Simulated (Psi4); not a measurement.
**CH2BCl2F (SMILES FB(Cl)CCl) at M06-2X/6-31G(d) (spherical functions)**

What is the energy change on altering one bond length of CH2BCl2F at M06-2X/6-31G* (spherical functions)? 

The calculation is run with Psi4 1.11.

1 further run of the same task is left out (set aside as unsound or not needed). Runs told in other sessions of the task aren't counted.

## (1) The structure to begin with

CH2BCl2F has 7 atoms, charge 0, and is taken as a singlet. SMILES: `FB(Cl)CCl`. The coordinates come from a PBE0-D4/def2-TZVP relaxation. This is one conformer, not always the lowest.

Bond lengths: F1–B2 1.315 Å, B2–Cl3 1.747 Å, B2–C4 1.569 Å, C4–Cl5 1.795 Å, C4–H6 1.089 Å, C4–H7 1.087 Å. Angles: F1–B2–Cl3 118.1°, F1–B2–C4 120.1°, Cl3–B2–C4 121.8°, B2–C4–Cl5 103.6°, B2–C4–H6 113.2°, B2–C4–H7 114.4°, Cl5–C4–H6 107.3°, Cl5–C4–H7 107.4°, H6–C4–H7 110.3°.

## (2) The energy at M06-2X/6-31G(d) (spherical functions)

Input file job.py:

```python
import psi4

psi4.set_memory(2200000000)
psi4.set_num_threads(1)
psi4.core.set_output_file('output.dat', False)

molecule = psi4.geometry("""
F      1.449400    -0.768200     1.018700
B      0.354900    -0.746900     0.290100
Cl    -0.248500    -2.263700    -0.333500
C     -0.356700     0.616100    -0.021200
Cl     0.484700     1.203800    -1.493400
H     -0.209600     1.364300     0.756900
H     -1.413000     0.526600    -0.263300
symmetry c1
no_reorient
no_com
""")

options = {'basis': '6-31G*', 'puream': True, 'e_convergence': 1e-09, 'd_convergence': 1e-08, 'scf_type': 'pk', 'dft_radial_points': 99, 'dft_spherical_points': 590}
psi4.set_options(options)

result, w = psi4.energy('m06-2x', return_wfn=True)
print(f'total energy {result:.8f} hartree = {result * 27.211386:.5f} eV')
for k, v in sorted(psi4.core.scalar_variables().items()):
    print(f'{k:45s} {v:18.10f}')
```

On the command line:

```console
python job.py
```

output.dat (excerpt; [...] marks lines left out):

```text
[...]
  Running in c1 symmetry.
[...]
  Nuclear repulsion =  251.699498113820738
[...]
  Multiplicity = 1
[...]
  Nalpha       = 28
  Nbeta        = 28
[...]
    Number of basis functions: 82
[...]
   @RKS iter   1: -1084.29533512767648   -2.98765e-01   4.64650e-03 ADIIS/DIIS
[...]
   @RKS iter  12: -1084.36393824828656   -6.82121e-13   4.35081e-09 DIIS
[...]
    Orbital Energies [Eh]
    ---------------------
    Doubly Occupied:
       1A   -102.653759     2A   -102.653597     3A    -25.284289
       4A    -10.601654     5A     -9.820175     6A     -9.817403
       7A     -7.540221     8A     -7.539433     9A     -7.536780
      10A     -7.535569    11A     -7.532450    12A     -7.532184
      13A     -7.166244    14A     -1.381520    15A     -0.973458
      16A     -0.948112    17A     -0.783306    18A     -0.666322
      19A     -0.592635    20A     -0.576673    21A     -0.560474
      22A     -0.522793    23A     -0.493184    24A     -0.454219
      25A     -0.417418    26A     -0.402695    27A     -0.375276
      28A     -0.364684
[...]
  @RKS Final Energy: -1084.36393824828656
   => Energetics <=
    Nuclear Repulsion Energy =            251.6994981138207379
    One-Electron Energy =               -1996.8484483017573439
    Two-Electron Energy =                 697.4724764142863478
    DFT Exchange-Correlation Energy =     -36.6874644746363288
    Empirical Dispersion Energy =           0.0000000000000000
    VV10 Nonlocal Energy =                  0.0000000000000000
    Total Energy =                      -1084.3639382482865585
[...]
 Multipole Moments:
 ------------------------------------------------------------------------------------
     Multipole            Electronic (a.u.)      Nuclear  (a.u.)        Total (a.u.)
 ------------------------------------------------------------------------------------
 L = 1.  Multiply by 2.5417464519 to convert [e a0] to [Debye]
 Dipole X            :        -28.9783738           28.4813852           -0.4969885
 Dipole Y            :         43.8819255          -43.6131782            0.2687473
 Dipole Z            :         38.4439590          -37.9307718            0.5131872
 Magnitude           :                                                    0.7632718
[...]
```

The script printed:

```text
total energy -1084.36393825 hartree = -29507.04569 eV
CURRENT ENERGY                                  -1084.3639382483
CURRENT REFERENCE ENERGY                        -1084.3639382483
DD SOLVATION ENERGY                                 0.0000000000
DFT FUNCTIONAL TOTAL ENERGY                     -1084.3639382483
DFT TOTAL ENERGY                                -1084.3639382483
DFT VV10 ENERGY                                     0.0000000000
DFT XC ENERGY                                     -36.6874644746
GRID ELECTRONS ALPHA                               27.9999999130
GRID ELECTRONS BETA                                27.9999999130
GRID ELECTRONS TOTAL                               55.9999998260
NUCLEAR REPULSION ENERGY                          251.6994981138
ONE-ELECTRON ENERGY                             -1996.8484483018
PCM POLARIZATION ENERGY                             0.0000000000
PE ENERGY                                           0.0000000000
SCF ITERATION ENERGY                            -1084.3639382483
SCF ITERATIONS                                     12.0000000000
SCF TOTAL ENERGY                                -1084.3639382483
TWO-ELECTRON ENERGY                               697.4724764143
XC GRID RADIAL POINTS                              99.0000000000
XC GRID SPHERICAL POINTS                          590.0000000000
XC GRID TOTAL POINTS                           380288.0000000000
```

It took 44 s on 1 thread of AMD EPYC 7R43 (Zen 3), shared host; peak memory 1.2 GiB.

## (3) The distorted shape: energy and forces at M06-2X/6-31G(d) (spherical functions)

Input file ch2bcl2f.dat:

```
memory 2200 MB

molecule system {
  0 1
  F      1.766298    -0.741349     1.091332
  B      0.671798    -0.720049     0.362732
  Cl     0.068398    -2.236849    -0.260868
  C     -0.039802     0.642951     0.051432
  Cl     0.801598     1.230651    -1.420768
  H      0.107298     1.391151     0.829532
  H     -1.413000     0.526600    -0.263300
  units angstrom
  symmetry c1
}

set basis 6-31G*
set reference rks
set puream true
set e_convergence 1e-09
set d_convergence 1e-08
set scf_type pk
set dft_radial_points 99
set dft_spherical_points 590

E = gradient('m06-2x')
```

On the command line:

```console
psi4 -i ch2bcl2f.dat -o ch2bcl2f.out -n 1
```

ch2bcl2f.out (excerpt; [...] marks lines left out):

```text
[...]
  Running in c1 symmetry.
[...]
  Nuclear repulsion =  250.303040810500875
[...]
  Multiplicity = 1
[...]
  Nalpha       = 28
  Nbeta        = 28
[...]
    Number of basis functions: 82
[...]
   @RKS iter   1: -1084.25764204851362   -3.94973e-01   4.43969e-03 DIIS/ADIIS
[...]
   @RKS iter  12: -1084.32549320510589   -2.95586e-12   5.25158e-09 DIIS
[...]
  @RKS Final Energy: -1084.32549320510589
   => Energetics <=
    Nuclear Repulsion Energy =            250.3030408105008746
    One-Electron Energy =               -1994.0703391843287591
    Two-Electron Energy =                 696.0874168486241160
    DFT Exchange-Correlation Energy =     -36.6456116799020464
    Empirical Dispersion Energy =           0.0000000000000000
    VV10 Nonlocal Energy =                  0.0000000000000000
    Total Energy =                      -1084.3254932051058859
[...]
 Multipole Moments:
 ------------------------------------------------------------------------------------
     Multipole            Electronic (a.u.)      Nuclear  (a.u.)        Total (a.u.)
 ------------------------------------------------------------------------------------
 L = 1.  Multiply by 2.5417464519 to convert [e a0] to [Debye]
 Dipole X            :          2.7547964           -3.1960254           -0.4412290
 Dipole Y            :         -3.0474704            3.3318541            0.2843837
 Dipole Z            :          0.3330893            0.1600446            0.4931339
 Magnitude           :                                                    0.7202348
[...]
  -Total Gradient:
     Atom            X                  Y                   Z
    ------   -----------------  -----------------  -----------------
       1       -0.001037941380    -0.001404881229    -0.000748457926
       2        0.003859286468     0.003010130169    -0.000642478451
       3        0.000628436717     0.002688837512     0.001356619580
       4        0.081189245717     0.004955885280     0.021551909833
       5        0.000621282930    -0.000988439890     0.001228891256
       6        0.005134479276    -0.000927803119     0.000485113237
       7       -0.090452382163    -0.007354836990    -0.023313403065
[...]
```

It took 53 s on 1 thread of AMD EPYC 7R43 (Zen 3), shared host; peak memory 1.2 GiB.

## (4) Outcome

At M06-2X/6-31G* (spherical functions):

```
                                                         quantity           value
                                        first shape: total energy  -1084.36394 Eh
                                       first shape: dipole moment          1.94 D
                                         first shape: HOMO energy        -9.92 eV
                                         first shape: LUMO energy        -0.13 eV
                                       first shape: HOMO–LUMO gap         9.79 eV
                                    distorted shape: total energy  -1084.32549 Eh
                                   distorted shape: dipole moment          1.83 D
                                     distorted shape: HOMO energy        -9.89 eV
                                     distorted shape: LUMO energy        -0.15 eV
                                   distorted shape: HOMO–LUMO gap         9.74 eV
                        distorted shape: largest force on an atom      4.818 eV/Å
energy change with the C4–H7 bond stretched from 1.087 to 1.414 Å        1.046 eV
```

**Reading.** With the C4–H7 bond stretched from 1.087 to 1.414 Å the energy rises by 1.05 eV (24 kcal/mol). The first shape isn't relaxed at this level, so the change isn't measured from a minimum.
